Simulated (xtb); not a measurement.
# C2H2N2Sn (SMILES N#[C][SnH2][C]#N): GFN2-xTB (symmetry threshold 0.01)

Aim: vibrational wavenumbers of C2H2N2Sn. 

The calculation is run with xtb 6.7.1.

3 further runs of the same task are left out: 3 set aside as unsound or not needed.

## 1. Starting point

The species is C2H2N2Sn (7 atoms), meant as a singlet with charge 0. As SMILES, `N#[C][SnH2][C]#N`. Geometry: optimised at GFN2-xTB.

Bond lengths: N1–C2 1.142 Å, C2–Sn3 2.099 Å, Sn3–C4 2.099 Å, C4–N5 1.142 Å, Sn3–H6 1.672 Å, Sn3–H7 1.672 Å. Angles: N1–C2–Sn3 179.7°, C2–Sn3–C4 105.6°, Sn3–C4–N5 179.7°, C2–Sn3–H6 109.0°, C2–Sn3–H7 109.0°, C4–Sn3–H6 109.0°, C4–Sn3–H7 109.0°, H6–Sn3–H7 114.8°.

## 2. Vibrational wavenumbers at GFN2-xTB (symmetry threshold 0.01)

The input, xcontrol:

```
$symmetry
   desy=0.01
$end
```

The input, mol.coord:

```
$coord
      2.188510722190      4.741568511082     -1.570815943834  n
      1.123423283829      2.887388134861     -1.285297223664  c
     -0.843403666682     -0.518332978724     -0.775316834411  sn
      0.478157401314     -2.012161480240      2.652419588525  c
      1.191396732532     -2.832321515589      4.515897417279  n
     -3.929118558322      0.106051430114     -0.504122238266  h
     -0.093314676034     -2.500693477979     -3.118917379650  h
$end
```

The run is started by

```
$ xtb mol.coord --hess -I xcontrol -c 0 > run.log
```

Output:

```text
* xtb version 6.7.1
[...]
          :  # basis functions                  28          :
[...]
          :  # electrons                        24          :
[...]
          :  Hamiltonian                  GFN2-xTB          :
[...]
          :  net charge                          0          :
          :  unpaired electrons                  0          :
[...]
   *** convergence criteria satisfied after 15 iterations ***
[...]
         ::                     SUMMARY                     ::
         :::::::::::::::::::::::::::::::::::::::::::::::::::::
         :: total energy             -13.099225141968 Eh    ::
         :: gradient norm              0.000027308741 Eh/a0 ::
         :: HOMO-LUMO gap              4.566384810319 eV    ::
         ::.................................................::
         :: SCC energy               -13.329128462373 Eh    ::
         :: -> isotropic ES            0.011627064210 Eh    ::
         :: -> anisotropic ES          0.003467237031 Eh    ::
         :: -> anisotropic XC          0.031708667760 Eh    ::
         :: -> dispersion             -0.004221437707 Eh    ::
         :: repulsion energy           0.229903320405 Eh    ::
         :: add. restraining           0.000000000000 Eh    ::
         :: total charge               0.000000000000 e     ::
         :::::::::::::::::::::::::::::::::::::::::::::::::::::
[...]
        12        2.0000           -0.4410565             -12.0018 (HOMO)
        13                         -0.2732450              -7.4354 (LUMO)
[...]
     #   Z          covCN         q      C6AA      α(0)
     1   7 n        0.916    -0.164    24.513     7.158
     2   6 c        1.797     0.067    29.516     8.780
     3  50 sn       3.650     0.114   329.626    33.131
     4   6 c        1.797     0.067    29.516     8.780
     5   7 n        0.916    -0.164    24.513     7.158
     6   1 h        0.932     0.040     2.446     2.446
     7   1 h        0.932     0.040     2.446     2.446
[...]
molecular dipole:
                 x           y           z       tot (Debye)
 q only:       -0.704      -0.409      -0.624
   full:       -1.054      -0.613      -0.936       3.907
molecular quadrupole (traceless):
[...]
 projected vibrational frequencies (cm⁻¹)
eigval :       -0.00     0.00     0.00     0.00     0.00     0.00
eigval :       70.56   223.01   244.64   252.83   329.84   384.58
eigval :      398.46   426.42   505.79   561.69   633.11  1592.96
eigval :     1754.54  2339.98  2342.95
 reduced masses (amu)
   1: 28.99   2: 87.35   3: 72.44   4: 63.01   5: 46.33   6: 32.09   7: 28.35   8:  8.31
   9: 11.03  10: 12.20  11: 13.59  12: 28.48  13: 11.65  14: 34.63  15:  2.71  16:  5.07
  17:  2.07  18:  1.85  19:  2.34  20: 12.91  21: 12.89
[...]
          | TOTAL ENERGY              -13.099225141967 Eh   |
          | TOTAL ENTHALPY            -13.063821465937 Eh   |
          | TOTAL FREE ENERGY         -13.103095046063 Eh   |
          | GRADIENT NORM               0.000027324192 Eh/α |
[...]
```

Standard error:

```text
normal termination of xtb
```

It also wrote vibspectrum:

```text
$vibrational spectrum
#  mode     symmetry     wave number   IR intensity    selection rules
#                         cm**(-1)      (km*mol⁻¹)        IR
     1                      -0.00         0.00000          -
     2                       0.00         0.00000          -
     3                       0.00         0.00000          -
     4                       0.00         0.00000          -
     5                       0.00         0.00000          -
     6                       0.00         0.00000          -
     7        a             70.56         9.66769         YES
     8        a            223.01        20.35136         YES
     9        a            244.64         0.00021         NO
    10        a            252.83         3.65935         YES
    11        a            329.84         4.76098         YES
    12        a            384.58        15.17452         YES
    13        a            398.46        78.29893         YES
    14        a            426.42        28.82986         YES
    15        a            505.79         0.00441         NO
    16        a            561.69       235.06983         YES
    17        a            633.11       171.97090         YES
    18        a           1592.96       363.47186         YES
    19        a           1754.54       541.96482         YES
    20        a           2339.98        91.17334         YES
    21        a           2342.95        32.36075         YES
$end
```

It took 0.21 s on 1 thread of Intel Xeon at 2.70GHz, shared host.

## 3. Summary of results

At GFN2-xTB (symmetry threshold 0.01):

| quantity | value |
| --- | --- |
| total energy | -13.09923 Eh |
| dipole moment | 3.91 D |
| HOMO energy | -12.00 eV |
| LUMO energy | -7.44 eV |
| HOMO–LUMO gap | 4.57 eV |
| dispersion energy | -11.08 kJ/mol |
| mean polarisability (D4 model) | 69.9 bohr³ |
| lowest harmonic wavenumber | 71 cm⁻¹ |
| highest harmonic wavenumber | 2343 cm⁻¹ |
| zero-point energy | 72.1 kJ/mol |

What this shows: All 15 modes are real, so the shape is a minimum at this level.
